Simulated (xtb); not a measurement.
# CH6FNOSi (SMILES N[SiH2]OCF) at GFN2-xTB

We compute a geometry optimisation of CH6FNOSi. 

The results are computed with xtb 6.7.1.

4 further runs of the same task are left out: 4 set aside as unsound or not needed.

### 1 Starting point

CH6FNOSi has 11 atoms, charge 0, and is taken as a singlet. As SMILES, `N[SiH2]OCF`. The shape comes from a force field and isn't a relaxed structure. This is one conformer, not always the lowest. The run starts from this shape.

Bond lengths: N1–Si2 1.691 Å, Si2–O3 1.647 Å, O3–C4 1.435 Å, C4–F5 1.427 Å, N1–H6 0.985 Å, N1–H7 1.068 Å, Si2–H8 1.483 Å, Si2–H9 1.451 Å, C4–H10 1.042 Å, C4–H11 1.058 Å. Some angles: N1–Si2–O3 104.7°, Si2–O3–C4 119.3°, O3–C4–F5 103.2°, N1–Si2–H8 105.9°, N1–Si2–H9 108.4°, O3–Si2–H8 109.1°, O3–Si2–H9 111.1°, Si2–N1–H6 110.4°, Si2–N1–H7 105.0°, O3–C4–H10 109.3°.

### 2 A structure relaxation at GFN2-xTB

The input, detailed.inp:

```
$chrg 0
$spin 0
$end
```

The input, mol.sdf:

```

     RDKit          3D

 11 10  0  0  0  0  0  0  0  0999 V2000
   -0.4675   -0.0980    2.1589 N   0  0  0  0  0  0  0  0  0  0  0  0
   -0.4880   -0.5783    0.5376 Si  0  0  0  0  0  4  0  0  0  0  0  0
    0.2646    0.6443   -0.2689 O   0  0  0  0  0  0  0  0  0  0  0  0
    0.7567    0.4112   -1.5971 C   0  0  0  0  0  0  0  0  0  0  0  0
   -0.4360    0.2733   -2.3676 F   0  0  0  0  0  0  0  0  0  0  0  0
    0.4310    0.2140    2.4131 H   0  0  0  0  0  0  0  0  0  0  0  0
   -1.0179    0.8166    2.1828 H   0  0  0  0  0  0  0  0  0  0  0  0
    0.3540   -1.7966    0.4652 H   0  0  0  0  0  0  0  0  0  0  0  0
   -1.8707   -0.7086    0.1157 H   0  0  0  0  0  0  0  0  0  0  0  0
    1.2489    1.2639   -1.9373 H   0  0  0  0  0  0  0  0  0  0  0  0
    1.2900   -0.4987   -1.6817 H   0  0  0  0  0  0  0  0  0  0  0  0
  2  1  1  0
  3  2  1  0
  4  3  1  0
  5  4  1  0
  6  1  1  0
  7  1  1  0
  8  2  1  0
  9  2  1  0
 10  4  1  0
 11  4  1  0
M  END
$$$$
```

On the command line:

```
$ xtb mol.sdf --json -o --input detailed.inp --gfn2 --parallel 1 | tee out.txt
```

Log:

```text
* xtb version 6.7.1
   ID    Z sym.   atoms
    1    7 N      1
    2   14 Si     2
    3    8 O      3
    4    6 C      4
    5    9 F      5
    6    1 H      6-11

           -------------------------------------------------
          |                Calculation Setup                |
           -------------------------------------------------

          program call               : xtb mol.sdf --json -o --input detailed.inp --gfn2 --parallel 1
          coordinate file            : mol.sdf
          omp threads                :                     1

           -------------------------------------------------
          |                 G F N 2 - x T B                 |
           -------------------------------------------------

      * Hamiltonian:
        H0-scaling (s, p, d)           1.850000    2.230000    2.230000
        zeta-weighting                 0.500000
      * Dispersion:
        s8                             2.700000
        a1                             0.520000
        a2                             5.000000
        s9                             5.000000
      * Repulsion:
        kExp                           1.500000    1.000000
        rExp                           1.000000
      * Coulomb:
        alpha                          2.000000
        third order                    shell-resolved
        anisotropic                    true
        a3                             3.000000
        a5                             4.000000
        cn-shift                       1.200000
        cn-exp                         4.000000
        max-rad                        5.000000

          ...................................................
          :                      SETUP                      :
          :.................................................:
          :  # basis functions                  32          :
          :  # atomic orbitals                  31          :
          :  # shells                           17          :
          :  # electrons                        32          :
          :  max. iterations                   250          :
          :  Hamiltonian                  GFN2-xTB          :
          :  restarted?                      false          :
          :  GBSA solvation                  false          :
          :  PC potential                    false          :
          :  electronic temp.          300.0000000     K    :
          :  accuracy                    1.0000000          :
          :  -> integral cutoff          0.2500000E+02      :
          :  -> integral neglect         0.1000000E-07      :
          :  -> SCF convergence          0.1000000E-05 Eh   :
          :  -> wf. convergence          0.1000000E-03 e    :
          :  Broyden damping             0.4000000          :
          :  net charge                          0          :
          :  unpaired electrons                  0          :
          ...................................................

 iter      E             dE          RMSdq      gap      omega  full diag
   1    -18.7684034 -0.187684E+02  0.671E+00    6.31       0.0  T
   2    -18.8351028 -0.666994E-01  0.377E+00    6.11       1.0  T
   3    -18.8381535 -0.305067E-02  0.228E+00    6.60       1.0  T
[... 8 lines of this table left out ...]
  12    -18.8393934 -0.495707E-09  0.123E-04    6.26     244.1  T

   *** convergence criteria satisfied after 12 iterations ***

         #    Occupation            Energy/Eh            Energy/eV
      -------------------------------------------------------------
         1        2.0000           -0.8149188             -22.1751
       ...           ...                  ...                  ...
        10        2.0000           -0.4950102             -13.4699
        11        2.0000           -0.4894701             -13.3192
        12        2.0000           -0.4798426             -13.0572
[... 8 lines of this table left out ...]
        21                         -0.0298139              -0.8113
       ...                                ...                  ...
        31                          0.7573330              20.6081
      -------------------------------------------------------------
                  HL-Gap            0.2300020 Eh            6.2587 eV
             Fermi-level           -0.2876348 Eh           -7.8269 eV

 SCC (total)                   0 d,  0 h,  0 min,  0.004 sec
 SCC setup                      ...        0 min,  0.000 sec (  1.703%)
 Dispersion                     ...        0 min,  0.000 sec (  1.005%)
 classical contributions        ...        0 min,  0.000 sec (  0.404%)
 integral evaluation            ...        0 min,  0.001 sec ( 13.946%)
 iterations                     ...        0 min,  0.002 sec ( 54.402%)
 molecular gradient             ...        0 min,  0.001 sec ( 27.063%)
 printout                       ...        0 min,  0.000 sec (  1.266%)

[... 3 lines left out ...]
         :: total energy             -18.697984477209 Eh    ::
[... 39 lines left out ...]
          :   energy convergence         0.5000000E-05 Eh   :
          :   grad. convergence          0.1000000E-02 Eh/α :
[... 26 lines left out ...]
 * total energy  :   -18.6979845 Eh     change       -0.6892975E-10 Eh
[... 16 lines left out ...]
 * total energy  :   -18.7116928 Eh     change       -0.1370831E-01 Eh
[... 16 lines left out ...]
 * total energy  :   -18.7161344 Eh     change       -0.4441658E-02 Eh
[... 16 lines left out ...]
 * total energy  :   -18.7169431 Eh     change       -0.8086527E-03 Eh
[... 16 lines left out ...]
 * total energy  :   -18.7174702 Eh     change       -0.5270657E-03 Eh
[... 16 lines left out ...]
 * total energy  :   -18.7177067 Eh     change       -0.2365760E-03 Eh
[... 18 lines left out ...]
 * total energy  :   -18.7178256 Eh     change       -0.1188978E-03 Eh
[... 18 lines left out ...]
 * total energy  :   -18.7178627 Eh     change       -0.3702041E-04 Eh
[... 18 lines left out ...]
 * total energy  :   -18.7178768 Eh     change       -0.1408838E-04 Eh
[... 18 lines left out ...]
 * total energy  :   -18.7178833 Eh     change       -0.6553754E-05 Eh
[... 16 lines left out ...]
 * total energy  :   -18.7178877 Eh     change       -0.4420354E-05 Eh
[... 4 lines left out ...]
   *** GEOMETRY OPTIMIZATION CONVERGED AFTER 11 ITERATIONS ***
[... 2 lines left out ...]
 total energy gain   :        -0.0199032 Eh      -12.4895 kcal/mol
[... 15 lines left out ...]
 final structure:
[... 49 lines left out ...]
          |                Final Singlepoint                |
[... 18 lines left out ...]
          :  -> SCF convergence          0.1000000E-05 Eh   :
          :  -> wf. convergence          0.1000000E-03 e    :
[... 10 lines left out ...]
   *** convergence criteria satisfied after 3 iterations ***
[... 16 lines left out ...]
 SCC (total)                   0 d,  0 h,  0 min,  0.002 sec
 SCC setup                      ...        0 min,  0.000 sec (  2.223%)
 Dispersion                     ...        0 min,  0.000 sec (  0.806%)
 classical contributions        ...        0 min,  0.000 sec (  0.436%)
 integral evaluation            ...        0 min,  0.000 sec ( 20.645%)
 iterations                     ...        0 min,  0.001 sec ( 30.036%)
 molecular gradient             ...        0 min,  0.001 sec ( 43.321%)
 printout                       ...        0 min,  0.000 sec (  2.218%)

         :::::::::::::::::::::::::::::::::::::::::::::::::::::
         ::                     SUMMARY                     ::
         :::::::::::::::::::::::::::::::::::::::::::::::::::::
         :: total energy             -18.717887725206 Eh    ::
         :: gradient norm              0.000884327746 Eh/a0 ::
         :: HOMO-LUMO gap              6.072001402210 eV    ::
         ::.................................................::
         :: SCC energy               -18.854412167084 Eh    ::
         :: -> isotropic ES            0.060301945994 Eh    ::
         :: -> anisotropic ES          0.001695734346 Eh    ::
         :: -> anisotropic XC         -0.004496974125 Eh    ::
         :: -> dispersion             -0.005484719014 Eh    ::
         :: repulsion energy           0.136524441878 Eh    ::
         :: add. restraining           0.000000000000 Eh    ::
         :: total charge              -0.000000000000 e     ::
         :::::::::::::::::::::::::::::::::::::::::::::::::::::

           -------------------------------------------------
          |                Property Printout                |
           -------------------------------------------------

    * Orbital Energies and Occupations

         #    Occupation            Energy/Eh            Energy/eV
      -------------------------------------------------------------
         1        2.0000           -0.8197755             -22.3072
       ...           ...                  ...                  ...
         4        2.0000           -0.6234080             -16.9638
         5        2.0000           -0.5865684             -15.9613
         6        2.0000           -0.5744758             -15.6323
[... 20 lines of this table left out ...]
        27                          0.2309968               6.2857
       ...                                ...                  ...
        31                          0.7578518              20.6222
      -------------------------------------------------------------
                  HL-Gap            0.2231419 Eh            6.0720 eV
             Fermi-level           -0.2815216 Eh           -7.6606 eV

     #   Z          covCN         q      C6AA      α(0)
     1   7 N        2.541    -0.417    30.870     8.251
     2  14 Si       3.498     0.542    99.625    19.320
     3   8 O        1.623    -0.376    20.415     6.099
[... 7 lines of this table left out ...]
    11   1 H        0.923     0.031     2.575     2.509

 Mol. C6AA /au·bohr⁶  :       1369.732581
 Mol. C8AA /au·bohr⁸  :      39514.934444
 Mol. α(0) /au        :         59.164605

Wiberg/Mayer (AO) data.
largest (>0.10) Wiberg bond orders for each atom

 ---------------------------------------------------------------------------
     #   Z sym  total        # sym  WBO       # sym  WBO       # sym  WBO
 ---------------------------------------------------------------------------
     1   7 N    3.176 --     2 Si   1.138     7 H    0.964     6 H    0.962
     2  14 Si   3.952 --     1 N    1.138     3 O    1.012     9 H    0.887
                             8 H    0.883
     3   8 O    2.238 --     4 C    1.058     2 Si   1.012
     4   6 C    3.895 --     3 O    1.058    11 H    0.963    10 H    0.960
                             5 F    0.921
     5   9 F    1.004 --     4 C    0.921
     6   1 H    0.974 --     1 N    0.962
     7   1 H    0.974 --     1 N    0.964
     8   1 H    0.993 --     2 Si   0.883
     9   1 H    0.995 --     2 Si   0.887
    10   1 H    0.997 --     4 C    0.960
    11   1 H    0.999 --     4 C    0.963
 ---------------------------------------------------------------------------

molecular dipole:
                 x           y           z       tot (Debye)
 q only:        0.344      -0.150       0.662
   full:        0.679       0.208       0.439       2.123
molecular quadrupole (traceless):
                xx          xy          yy          xz          yz          zz
 q only:        1.341       0.418       0.264      -3.689       1.230      -1.605
  q+dip:        2.116      -1.205       1.624      -3.436       3.329      -3.740
   full:        1.675      -0.739       0.469      -3.952       3.280      -2.144

           -------------------------------------------------
          |                Geometry Summary                 |
           -------------------------------------------------

      molecular mass/u    :       95.1483904
   center of mass at/Å    :       -0.1248709       0.0231499      -0.2658139
  moments of inertia/u·Å² :        0.4118708E+02   0.2623456E+03   0.2795229E+03
rotational constants/cm⁻¹ :        0.4092942E+00   0.6425736E-01   0.6030860E-01

 * 10 selected distances

     #   Z          #   Z                                           value/Å
     1   7 N        2  14 Si                                      1.7130832 (max)
     2  14 Si       3   8 O                                       1.6534122
     3   8 O        4   6 C                                       1.3512373
     4   6 C        5   9 F                                       1.3739316
     1   7 N        6   1 H                                       1.0072023
     1   7 N        7   1 H                                       1.0064157 (min)
     2  14 Si       8   1 H                                       1.4628122
     2  14 Si       9   1 H                                       1.4554497
     4   6 C       10   1 H                                       1.0986680
     4   6 C       11   1 H                                       1.1019594

 * 7 distinct bonds (by element types)

   Z      Z             #   av. dist./Å        max./Å        min./Å
   1 H    6 C           2     1.1003137     1.1019594     1.0986680
   1 H    7 N           2     1.0068090     1.0072023     1.0064157
   6 C    8 O           1     1.3512373     1.3512373     1.3512373
   6 C    9 F           1     1.3739316     1.3739316     1.3739316
   1 H   14 Si          2     1.4591310     1.4628122     1.4554497
   7 N   14 Si          1     1.7130832     1.7130832     1.7130832
   8 O   14 Si          1     1.6534122     1.6534122     1.6534122

optimized geometry written to: xtbopt.sdf

           -------------------------------------------------
          | TOTAL ENERGY              -18.717887725206 Eh   |
          | GRADIENT NORM               0.000884327746 Eh/α |
          | HOMO-LUMO GAP               6.072001402210 eV   |
           -------------------------------------------------

------------------------------------------------------------------------
------------------------------------------------------------------------
 total:
 * wall-time:     0 d,  0 h,  0 min,  0.044 sec
 *  cpu-time:     0 d,  0 h,  0 min,  0.044 sec
 * ratio c/w:     0.999 speedup
 SCF:
 * wall-time:     0 d,  0 h,  0 min,  0.004 sec
 *  cpu-time:     0 d,  0 h,  0 min,  0.004 sec
 * ratio c/w:     1.000 speedup
 ANC optimizer:
 * wall-time:     0 d,  0 h,  0 min,  0.033 sec
 *  cpu-time:     0 d,  0 h,  0 min,  0.033 sec
 * ratio c/w:     1.000 speedup
```

Standard error:

```text
normal termination of xtb
```

Run time: 0.062 s. Hardware: 1 thread of AMD EPYC 9R45 (Zen 5), shared host.

Step by step:

| step | energy from the first frame kept (eV) |
| --- | --- |
| 0 | 0.0000 |
| 1 | -0.3730 |
| 2 | -0.4939 |
| 3 | -0.5159 |
| 4 | -0.5302 |
| 5 | -0.5367 |
| 6 | -0.5399 |
| 7 | -0.5409 |
| 8 | -0.5413 |
| 9 | -0.5415 |
| 10 | -0.5416 |

After the run. Bond lengths: N1–Si2 1.713 Å, Si2–O3 1.653 Å, O3–C4 1.351 Å, C4–F5 1.374 Å, N1–H6 1.007 Å, N1–H7 1.006 Å, Si2–H8 1.463 Å, Si2–H9 1.455 Å, C4–H10 1.099 Å, C4–H11 1.102 Å. Some angles: N1–Si2–O3 107.7°, Si2–O3–C4 128.3°, O3–C4–F5 111.6°, N1–Si2–H8 107.8°, N1–Si2–H9 108.3°, O3–Si2–H8 108.2°, O3–Si2–H9 110.3°, Si2–N1–H6 119.1°, Si2–N1–H7 119.0°, O3–C4–H10 109.6°.

### 3 Outcome

At GFN2-xTB:

```
                      quantity          value
       total energy at the end   -18.71789 Eh
                 dipole moment         2.12 D
                   HOMO energy      -10.70 eV
                   LUMO energy       -4.62 eV
                 HOMO–LUMO gap        6.07 eV
             dispersion energy  -14.40 kJ/mol
mean polarisability (D4 model)     59.2 bohr³
```

At the final geometry: Bond lengths: N1–Si2 1.713 Å, Si2–O3 1.653 Å, O3–C4 1.351 Å, C4–F5 1.374 Å, N1–H6 1.007 Å, N1–H7 1.006 Å, Si2–H8 1.463 Å, Si2–H9 1.455 Å, C4–H10 1.099 Å, C4–H11 1.102 Å. Some angles: N1–Si2–O3 107.7°, Si2–O3–C4 128.3°, O3–C4–F5 111.6°, N1–Si2–H8 107.8°, N1–Si2–H9 108.3°, O3–Si2–H8 108.2°, O3–Si2–H9 110.3°, Si2–N1–H6 119.1°, Si2–N1–H7 119.0°, O3–C4–H10 109.6°. The optimisation took 11 steps and changed the energy by -0.542 eV.
